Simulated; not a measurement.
# CdHg5Te6: a closer look at a trial structure, part 3 of 3

This session takes a relaxed cell of CdHg5Te6 and sets out to compute bands, density of states and charges and repeat the electronic structure at other levels of theory.

DFT PBE, scalar-relativistic, plane waves, PAW.

## 4. The same geometry with PBEsol

Input file input.yaml:

```yaml
crystal:
  lattice:
    - [4.3341753048, 0.0, 0.0]
    - [0.0, 4.3341753048, 0.0]
    - [0.0, 0.0, 18.4648463346]
  atoms:
    - { symbol: Cd, position: [0.5, 0.5, 0.5] }
    - { symbol: Hg, position: [0.0, 0.0, 0.0] }
    - { symbol: Hg, position: [0.5, 0.5, 0.1662992083] }
    - { symbol: Hg, position: [0.0, 0.0, 0.334091503] }
    - { symbol: Hg, position: [0.0, 0.0, 0.665908497] }
    - { symbol: Hg, position: [0.5, 0.5, 0.8337007917] }
    - { symbol: Te, position: [0.0, 0.0, 0.169195167] }
    - { symbol: Te, position: [0.5, 0.5, 0.3375659257] }
    - { symbol: Te, position: [0.0, 0.0, 0.5] }
    - { symbol: Te, position: [0.5, 0.5, 0.6624340743] }
    - { symbol: Te, position: [0.0, 0.0, 0.830804833] }
    - { symbol: Te, position: [0.5, 0.5, 0.0] }
basis:
  ecutwfc: 420
kpoints:
  mp_grid: { grid: [10, 10, 2] }
  band_path:
    path:
      - [[0.0, 0.0, 0.0], [0.0, 0.5, 0.0], [0.5, 0.5, 0.0], [0.0, 0.0, 0.0], [0.0, 0.0, 0.5], [0.0, 0.5, 0.5], [0.5, 0.5, 0.5], [0.0, 0.0, 0.5]]
      - [[0.0, 0.5, 0.0], [0.0, 0.5, 0.5]]
      - [[0.5, 0.5, 0.0], [0.5, 0.5, 0.5]]
    npoints: 10
hamiltonian:
  xc: pbesol
scf:
  occupations: { method: gaussian, width: 0.1 }
  n_extra_bands: 30
output:
  forces: true
  stress: true
  eigenvalues: true
  populations: true
  dos: { projected: true, de: 0.02, nscf_kmesh: { grid: [12, 12, 3] } }
  bader: false
  write_density: true
  write_potential: true
  elf: true
  volumetric_format: npy
```

On the command line:

```
$ dft run input.yaml --threads 1 --pin off --max-ram 2560MiB --backend cpu --events-out ev --progress --plain --runs-dir out
```

What it wrote:

```text
Warning: RAYON_NUM_THREADS=1 ignored (pool sized by the plan → 1); use --threads N
scf.n_extra_bands = 30 over 108 filled bands (N_el = 216.0): the run solves 138 bands
Engine: dft, aarch64-unknown-linux-gnu
Pseudopotentials: kind: paw
Pseudopotential: Cd, paw, valence charge 20, recommended cutoff 420 eV (normal), Cd.paw
Pseudopotential: Hg, paw, valence charge 20, recommended cutoff 420 eV (normal), Hg.paw
Pseudopotential: Te, paw, valence charge 16, recommended cutoff 420 eV (normal), Te.paw
Functional definition: PBEsol
  exchange = pbesol_x
  correlation = pbesol_c
Crystal: 12 atoms, lattice volume = 346.864 Å³
Basis set: ecut = 420 eV, 6773 PW (Γ), exchange–correlation on 60×60×250 points (8 copies of the dense FFT grid, shifted against one another)
Bands: 138, of which v1, the nominal top of the filled ones, is band 108 counted from 1 (107 counted from 0)
Symmetry: 16 space group operations
Space group: P4/mmm (ITA 123), of the structure as read, at distance tolerance 7.0e-5 Å
k-points: 42 of 200
Non-local potential: Cd, projectors of the file, l = 0: 3, l = 1: 2, l = 2: 2, l = 3: 1
Non-local potential: Hg, projectors of the file, l = 0: 3, l = 1: 2, l = 2: 2, l = 3: 1
Non-local potential: Te, projectors of the file, l = 0: 2, l = 1: 2, l = 2: 2, l = 3: 2
PAW form: soft (Blöchl's): semilocal exchange-correlation on the pseudo side does not see the compensation charge
PAW frozen core: Cd, regenerated for the run's functional, and the local potential with it (the file was generated under x = pbe(κ = 0.804, μ = 0.2195149727645171), c = pbe(β = 0.06672455060314922))
PAW frozen core: Hg, regenerated for the run's functional, and the local potential with it (the file was generated under x = pbe(κ = 0.804, μ = 0.2195149727645171), c = pbe(β = 0.06672455060314922))
PAW frozen core: Te, regenerated for the run's functional, and the local potential with it (the file was generated under x = pbe(κ = 0.804, μ = 0.2195149727645171), c = pbe(β = 0.06672455060314922))
PAW one-centre angular grid: Cd, 590 points (default); XC on 64 Gauss nodes
PAW one-centre angular grid: Hg, 590 points (default); XC on 64 Gauss nodes
PAW one-centre angular grid: Te, 590 points (default); XC on 64 Gauss nodes
Initial density: superposition of atomic densities (neutral atoms: chi_scale 0, normalization atom), corrected by the library's trained network
Initial wavefunctions: pseudopotential atomic-orbital guess
Functional: x = pbesol(κ = 0.804, μ = 0.12345679012345678), c = pbesol(β = 0.046)
SCF iter   1: F=—  HF=-117934.183436 eV  |F-HF|=—  |Δ(HF+E_count)|=         —  Δρ=3.57e-3  dr2=5.83e-2  ethr=1.77e-3  ⟨swp⟩=6.0  Hψ=21357  notcnv=0  defer=428
preconditioner: auto → LDOS  [metal: Δε(μ)=0.031 eV  Ē_g=11.228 eV  σ=0.100 eV  W_gap=0.17  n_scr=102 (ndim 8)  ℏωp=20.7 eV  f_vac=0.031  D(μ)=5.74/eV (n_scr^D=30)  β→1.0]
SCF iter   2: F=—  HF=-117934.170356 eV  |F-HF|=—  |Δ(HF+E_count)|=   1.31e-2  Δρ=2.62e-3  dr2=1.82e-2  ethr=2.70e-5  ⟨swp⟩=2.0  Hψ=11116  notcnv=0  defer=679
SCF iter   3: F=—  HF=-117934.163178 eV  |F-HF|=—  |Δ(HF+E_count)|=   7.18e-3  Δρ=4.81e-4  dr2=1.05e-3  ethr=8.44e-6  ⟨swp⟩=2.0  Hψ=9172  notcnv=0  defer=679
SCF iter   4: F=—  HF=-117934.162915 eV  |F-HF|=—  |Δ(HF+E_count)|=   2.63e-4  Δρ=9.26e-5  dr2=6.58e-5  ethr=4.84e-7  ⟨swp⟩=2.0  Hψ=9193  notcnv=0  defer=679
SCF iter   5: F=—  HF=-117934.162652 eV  |F-HF|=—  |Δ(HF+E_count)|=   2.62e-4  Δρ=2.51e-5  dr2=4.27e-6  ethr=3.05e-8  ⟨swp⟩=2.0  Hψ=9178  notcnv=0  defer=679
SCF iter   6: F=—  HF=-117934.162652 eV  |F-HF|=—  |Δ(HF+E_count)|=   9.94e-9  Δρ=7.60e-6  dr2=8.54e-7  ethr=1.98e-9  ⟨swp⟩=2.0  Hψ=8294  notcnv=0  defer=679
SCF iter   7: F=-117934.162652 eV  HF=-117934.162652 eV  |F-HF|=4.76e-8  |Δ(HF+E_count)|=   8.76e-8  Δρ=2.78e-6  dr2=5.64e-8  ethr=4.63e-11  ⟨swp⟩=16.4  Hψ=51525  notcnv=0
SCF 1 converged in 7 iterations: F = -117934.162652 eV  dr2 = 5.64e-8
NSCF: frozen V_eff on 93 k-points
NSCF: frozen V_eff on 56 k-points
SCF converged after 7 iterations
Free energy (F): -117934.162652 eV
Harris-Foulkes:  -117934.162652 eV  (|F-HF|=4.76e-8)
Internal energy: -117934.132725 eV  (E = F + TS)
E sigma→0 (E₀):  -117934.147689 eV
Entropy (-TS):   -0.029927 eV (-2.494 meV/atom)
Fermi energy:    10.434519 eV
--- Per-component energies (eV) ---
  E_band       = -4181.816087
  E_kinetic    = 4599.696070
  E_local      = -24859.801183  (includes V_loc(G=0)·N_el)
  E_nonlocal   = -1428.962910
  E_hartree    = 12347.098591
  E_xc         = -2005.751381
  E_vxc        = -2148.414405  (∫ρ·V_xc dr)
  E_paw        = -80524.726151  (= ΣΔE_a)
  E_vpaw       = -5038.542237  (= ΣTr[D̂ρ^β])
  E_aug_tail   = 0.003735  (compensation charges beyond the density's cutoff)
  E_ewald      = -26065.923604
  E_core_change = 4.234107  (= ΣΔE_core)
  E_smearing   = -0.029927  (= −TS)
  E_closure    = 0.000000  (closes the sum)
  Σ components = -117934.162652   (vs F -117934.162652, Δ=0.00e0)
--- Forces (eV/Å), atoms counted from 1 ---
  atom   1  Cd     0.00000000    -0.00000000     0.00000000
  atom   2  Hg    -0.00000000    -0.00000000     0.00000000
  atom   3  Hg     0.00000000     0.00000000    -0.00134536
  atom   4  Hg     0.00000000     0.00000000     0.00637665
  atom   5  Hg     0.00000000     0.00000000    -0.00637665
  atom   6  Hg     0.00000000     0.00000000     0.00134536
  atom   7  Te     0.00000000     0.00000000     0.00228525
  atom   8  Te     0.00000000     0.00000000    -0.00788364
  atom   9  Te     0.00000000     0.00000000     0.00000000
  atom  10  Te     0.00000000     0.00000000     0.00788364
  atom  11  Te     0.00000000     0.00000000    -0.00228525
  atom  12  Te     0.00000000    -0.00000000     0.00000000
  max |Σ_I F_I| component: 1.73e-18 eV/Å
--- Stress (GPa, compression-positive) ---
       -3.268415       0.000000       0.000000
        0.000000      -3.268415       0.000000
        0.000000       0.000000      -3.275175
  P = ⅓ Tr σ = -3.2707 GPa (-32.707 kbar)
--- Band table (eV; the first three rows and the last of 42) ---
  k-point 0: bands = ["-104.2052", "-104.2052", "-104.1836", "-104.1507", "-104.1507", "-91.7016", "-52.7934", "-52.7934", "-52.7921", "-52.5968", "-52.5968", "-52.5921", "-52.5921", "-52.5921", "-52.5921", "-52.5761", "-52.5761", "-52.5682", "-52.5463", "-52.5463", "-52.5463", "-52.5463", "-52.5346", "-52.5346", "-26.1243", "-26.1240", "-26.1169", "-26.1169", "-26.1165", "-26.1165", "-26.1135", "-26.1134", "-26.1131", "-26.1131", "-26.1126", "-26.1126", "-26.1120", "-26.1120", "-26.1114", "-26.0536", "-26.0536", "-26.0530", "-26.0530", "-26.0229", "-26.0229", "-26.0229", "-26.0229", "-26.0166", "-26.0165", "-25.9068", "-25.8847", "-25.8847", "-25.8335", "-25.8295", "-1.4217", "-1.1563", "-1.1238", "-0.6563", "-0.6209", "-0.4263", "2.2490", "2.2660", "2.3254", "2.3254", "2.3450", "3.6838", "3.7824", "3.8067", "3.8281", "3.8309", "3.8500", "3.8787", "3.8917", "3.8920", "3.8972", "3.9053", "3.9220", "3.9447", "3.9605", "3.9605", "3.9616", "3.9716", "3.9716", "4.0202", "4.0202", "4.0929", "4.0929", "4.1587", "4.1587", "4.5762", "6.3000", "6.8878", "6.9004", "7.6214", "7.7311", "7.9656", "8.2831", "8.2831", "8.6646", "8.6646", "8.6664", "8.6664", "9.3889", "9.3889", "9.4486", "9.4486", "9.4613", "9.5893", "9.8133", "9.8133", "9.8365", "10.0264", "12.2203", "12.4457", "15.0273", "15.0965", "15.1573", "15.4819", "15.6211", "16.4784", "16.5625", "17.4481", "17.4481", "17.4882", "17.4882", "17.6728", "17.7607", "18.0031", "18.0031", "18.0191", "18.0557", "18.1605", "18.1605", "18.4087", "18.4087", "18.4331", "18.4331", "18.5711"]
  k-point 1: bands = ["-104.2052", "-104.2052", "-104.1836", "-104.1507", "-104.1507", "-91.7016", "-52.7934", "-52.7934", "-52.7921", "-52.5968", "-52.5968", "-52.5921", "-52.5921", "-52.5921", "-52.5921", "-52.5761", "-52.5761", "-52.5682", "-52.5463", "-52.5463", "-52.5463", "-52.5463", "-52.5346", "-52.5346", "-26.1243", "-26.1240", "-26.1169", "-26.1169", "-26.1165", "-26.1165", "-26.1135", "-26.1134", "-26.1131", "-26.1131", "-26.1126", "-26.1126", "-26.1120", "-26.1120", "-26.1114", "-26.0536", "-26.0536", "-26.0530", "-26.0530", "-26.0229", "-26.0229", "-26.0229", "-26.0229", "-26.0166", "-26.0165", "-25.9068", "-25.8847", "-25.8847", "-25.8335", "-25.8295", "-1.3665", "-1.3237", "-0.8927", "-0.8526", "-0.5341", "-0.4364", "2.2490", "2.2660", "2.3254", "2.3254", "2.3441", "3.6156", "3.7631", "3.8066", "3.8285", "3.8496", "3.8589", "3.8786", "3.8924", "3.8974", "3.9050", "3.9219", "3.9448", "3.9560", "3.9560", "3.9616", "3.9825", "3.9825", "4.0101", "4.0101", "4.0992", "4.0992", "4.1514", "4.1562", "4.1562", "4.3138", "6.4954", "6.6641", "7.1561", "7.2566", "8.1783", "8.3819", "8.3819", "8.3904", "8.3904", "8.4044", "8.4175", "8.8879", "9.0254", "9.0254", "9.0624", "9.0624", "9.6432", "9.6432", "9.7616", "9.7616", "10.9581", "11.0903", "11.3729", "11.7448", "15.0334", "15.3933", "15.8848", "15.8869", "15.9097", "16.0030", "16.6741", "16.7044", "17.2729", "17.2860", "17.4843", "17.4843", "17.6265", "17.6265", "17.7992", "17.7992", "17.8013", "17.8013", "18.8534", "18.8534", "19.0687", "19.0687", "19.0914", "19.0914"]
  k-point 2: bands = ["-104.2052", "-104.2052", "-104.1836", "-104.1507", "-104.1507", "-91.7016", "-52.7934", "-52.7934", "-52.7921", "-52.5968", "-52.5968", "-52.5922", "-52.5922", "-52.5921", "-52.5921", "-52.5762", "-52.5761", "-52.5682", "-52.5463", "-52.5463", "-52.5463", "-52.5463", "-52.5346", "-52.5346", "-26.1243", "-26.1239", "-26.1169", "-26.1169", "-26.1164", "-26.1164", "-26.1134", "-26.1133", "-26.1131", "-26.1130", "-26.1126", "-26.1126", "-26.1120", "-26.1120", "-26.1113", "-26.0536", "-26.0536", "-26.0530", "-26.0529", "-26.0229", "-26.0229", "-26.0229", "-26.0229", "-26.0166", "-26.0164", "-25.9067", "-25.8847", "-25.8847", "-25.8335", "-25.8294", "-1.3660", "-1.1033", "-1.0720", "-0.6166", "-0.5841", "-0.4000", "2.2509", "2.2535", "2.3182", "2.3257", "2.3387", "3.6814", "3.7688", "3.8096", "3.8127", "3.8334", "3.8424", "3.8528", "3.8532", "3.8607", "3.8773", "3.8941", "3.8984", "3.9160", "3.9227", "3.9560", "3.9682", "3.9691", "3.9859", "4.0276", "4.0366", "4.0891", "4.1018", "4.1364", "4.1573", "4.5469", "6.3707", "6.5705", "6.5797", "7.0585", "7.1958", "7.4394", "8.4165", "8.5854", "8.6676", "8.7086", "8.7892", "8.7976", "9.1716", "9.5101", "9.5598", "9.7136", "9.7404", "9.7483", "9.9151", "10.0268", "10.2336", "10.8416", "12.3123", "12.5841", "14.9581", "15.0064", "15.2222", "15.6144", "15.7302", "16.3627", "16.4091", "17.0546", "17.1443", "17.1507", "17.1940", "17.2361", "17.2669", "17.5741", "17.6249", "17.6774", "17.9852", "17.9857", "18.0515", "18.3170", "18.5448", "18.5808", "18.6124", "18.9824"]
  k-point 41: bands = ["-104.2051", "-104.2051", "-104.1836", "-104.1507", "-104.1507", "-91.7016", "-52.7935", "-52.7935", "-52.7921", "-52.5968", "-52.5968", "-52.5923", "-52.5923", "-52.5923", "-52.5923", "-52.5763", "-52.5763", "-52.5682", "-52.5464", "-52.5464", "-52.5464", "-52.5464", "-52.5346", "-52.5346", "-26.1249", "-26.1220", "-26.1175", "-26.1175", "-26.1145", "-26.1145", "-26.1135", "-26.1135", "-26.1128", "-26.1128", "-26.1127", "-26.1127", "-26.1121", "-26.1121", "-26.1106", "-26.0542", "-26.0542", "-26.0510", "-26.0510", "-26.0232", "-26.0232", "-26.0232", "-26.0232", "-26.0159", "-26.0158", "-25.9061", "-25.8849", "-25.8849", "-25.8341", "-25.8275", "-0.4262", "-0.4262", "-0.4047", "-0.4028", "-0.2920", "-0.2861", "2.2779", "2.2846", "2.2846", "2.4027", "2.7838", "3.6605", "3.8187", "3.8282", "3.8282", "3.8714", "3.8714", "3.9080", "3.9080", "3.9266", "3.9597", "4.0038", "4.0430", "4.0430", "4.1309", "4.1309", "4.1509", "4.1509", "4.1566", "4.1815", "4.1815", "4.5571", "4.5896", "4.6248", "4.6542", "4.6673", "6.2532", "6.3927", "6.4327", "6.4327", "6.4469", "6.4469", "6.9375", "6.9532", "7.0131", "7.2217", "7.2217", "7.2678", "7.2678", "7.5287", "8.0548", "8.0548", "8.1664", "8.1664", "9.3586", "9.4232", "9.5057", "9.8995", "12.1920", "12.3829", "15.0850", "15.1007", "15.3312", "15.3312", "15.4689", "15.4689", "17.0652", "17.0652", "17.1500", "17.1500", "18.1656", "18.2037", "18.3671", "18.3960", "19.3212", "19.3212", "19.5015", "19.5015", "19.6724", "19.6724", "19.6745", "19.6745", "20.8751", "20.8751"]
--- Löwdin populations: 12 sites ---
  site symbol       q [e]
     0     Cd     18.9406
     1     Hg     19.1848
     2     Hg     19.1834
     3     Hg     19.1627
     4     Hg     19.1627
     5     Hg     19.1834
     6     Te     16.6061
     7     Te     16.6437
     8     Te     16.7480
     9     Te     16.6437
    10     Te     16.6061
    11     Te     16.6116
  spilling = 0.006126 (of n_electrons = 216.000000)
```

It took 8.5 min on 1 thread of Arm Neoverse V1, shared host; peak memory 2 GiB.

Per atom:

| atom | Löwdin electrons |
| --- | --- |
| Cd1 | 18.94 |
| Hg2 | 19.18 |
| Hg3 | 19.18 |
| Hg4 | 19.16 |
| Hg5 | 19.16 |
| Hg6 | 19.18 |
| Te7 | 16.61 |
| Te8 | 16.64 |
| Te9 | 16.75 |
| Te10 | 16.64 |
| Te11 | 16.61 |
| Te12 | 16.61 |

The Löwdin counts miss 1.32 of the 216 electrons, which the atomic orbitals do not span, so they are no charges.

From bands.tsv, the levels nearest the Fermi level at the path's corners, in eV from the Fermi level:

```tsv
point	band 107	band 108	band 109	band 110	band 111	band 112	band 113	band 114
Γ	-0.97	-0.84	-0.62	-0.62	-0.60	-0.41	1.79	2.01
X	0.24	0.26	2.14	2.24	2.72	2.77	2.77	2.97
M	-2.17	-2.17	-2.15	-2.14	0.53	0.57	0.77	1.16
Γ	-0.97	-0.84	-0.62	-0.62	-0.60	-0.41	1.79	2.01
Z	-0.79	-0.79	-0.67	-0.67	0.52	0.66	0.94	1.31
R	0.30	0.30	2.24	2.29	2.30	2.54	2.60	2.63
A	-2.27	-2.27	-1.08	-1.01	-0.93	-0.54	1.76	1.95
Z	-0.79	-0.79	-0.67	-0.67	0.52	0.66	0.94	1.31
X	0.24	0.26	2.14	2.24	2.72	2.77	2.77	2.97
R	0.30	0.30	2.24	2.29	2.30	2.54	2.60	2.63
M	-2.17	-2.17	-2.15	-2.14	0.53	0.57	0.77	1.16
A	-2.27	-2.27	-1.08	-1.01	-0.93	-0.54	1.76	1.95
```

Counts of states by energy window (eV from the Fermi level), total and by projection:

```
from  to  total  Hg 6s  Hg 5d  Te 5p
  -8  -7   0.70   0.00   0.02   0.01
  -7  -6  49.05   0.38  46.04   2.17
  -6  -5   2.53   0.62   1.14   0.62
  -5  -4   7.60   2.73   0.82   3.24
  -4  -3   3.82   0.69   0.18   2.33
  -3  -2   5.87   0.34   0.21   4.86
  -2  -1   8.54   0.29   0.32   7.34
  -1   0   8.51   0.42   0.37   7.17
   0   1   3.60   0.76   0.13   2.30
   1   2   4.94   1.54   0.08   2.35
   2   3   3.43   0.81   0.03   1.25
   3   4   2.67   0.10   0.00   0.20
   4   5   7.71   0.12   0.01   0.30
   5   6  10.20   0.17   0.02   0.44
```

Below -8 eV lie 129 or so more states.

Density in a lattice plane of the grid's cell (edges 4.33 and 18.46 Å, at 0.500 of the third edge), which holds Cd and Hg and Te.

Values in e/Å³, 12 rows by 6 columns:
```
 0.02  0.04  0.14  0.25  0.14  0.04
 0.06  0.15  3.58 16.88  3.58  0.15
 0.02  0.04  0.12  0.21  0.12  0.04
 0.06  0.18  2.16 17.12  2.16  0.18
 0.02  0.04  0.15  0.27  0.15  0.04
 0.06  0.12  3.22 25.48  3.22  0.12
 0.02  0.04  0.15  0.27  0.15  0.04
 0.06  0.18  2.16 17.12  2.16  0.18
 0.02  0.04  0.12  0.21  0.12  0.04
 0.06  0.15  3.58 16.88  3.58  0.15
 0.02  0.04  0.14  0.25  0.14  0.04
 0.06  0.18  2.22 17.53  2.22  0.18
```
Columns run along the first of these edges and rows up along the second, over one cell in 6 and 12 even steps from the bottom left corner. Atoms in the plane (fractional): Cd at (0.50, 0.50), Hg at (0.50, 0.17), Hg at (0.50, 0.83), Te at (0.50, 0.34), Te at (0.50, 0.66), Te at (0.50, 0.00).

ELF in the same plane.

Ten even steps from '0' (0.01) to '9' (0.91):
```
026562
002220
024642
014541
002320
045354
054045
016661
001210
014941
001210
016661
054045
045354
002320
014541
024642
002220
026562
053435
```
Columns run along the first of these edges and rows up along the second, over one cell in 6 and 20 even steps from the bottom left corner. Atoms in the plane (fractional): Cd at (0.50, 0.50), Hg at (0.50, 0.17), Hg at (0.50, 0.83), Te at (0.50, 0.34), Te at (0.50, 0.66), Te at (0.50, 0.00).

Both are smooth fields of the valence electrons: close to the nuclei they are not physical.

Outside the cores ELF peaks at 0.66 on the Te–Cd line, 1.3 Å from Te; 0.66 beside Te, off the lines to its neighbours, 1.2 Å from Te; 0.62 on the Te–Hg line, 1.3 Å from Te.

## 5. The levels side by side

| level | gap (eV) | pressure (GPa) | CPU time | against the first |
| --- | --- | --- | --- | --- |
| PBE | 0.00 | 0.0 | 8.4 min | × 1 |
| r2SCAN | 0.00 | -1.1 | 14 min | × 1.6 |
| PBEsol | 0.00 | -3.3 | 8.5 min | × 1 |

All at the geometry relaxed with the first.

## 6. Summary of results

This closing draws on all 3 parts.

| quantity | value |
| --- | --- |
| gap | none (metal) |
| states at the Fermi level | 7.24 per eV per cell |
| gap (r2SCAN) | none (metal) |
| states at the Fermi level (r2SCAN) | 6.40 per eV per cell |
| gap (PBEsol) | none (metal) |
| states at the Fermi level (PBEsol) | 7.27 per eV per cell |

What this shows: There is no gap at this level. Of the projected weight within 0.25 eV of the Fermi level, the largest part is Te 5p (85 %). All levels find a metal. At this fixed cell PBEsol gives -3.3 GPa, so it would relax to a smaller volume. Spin-orbit coupling is left out, which matters for the bands of Hg, Te.
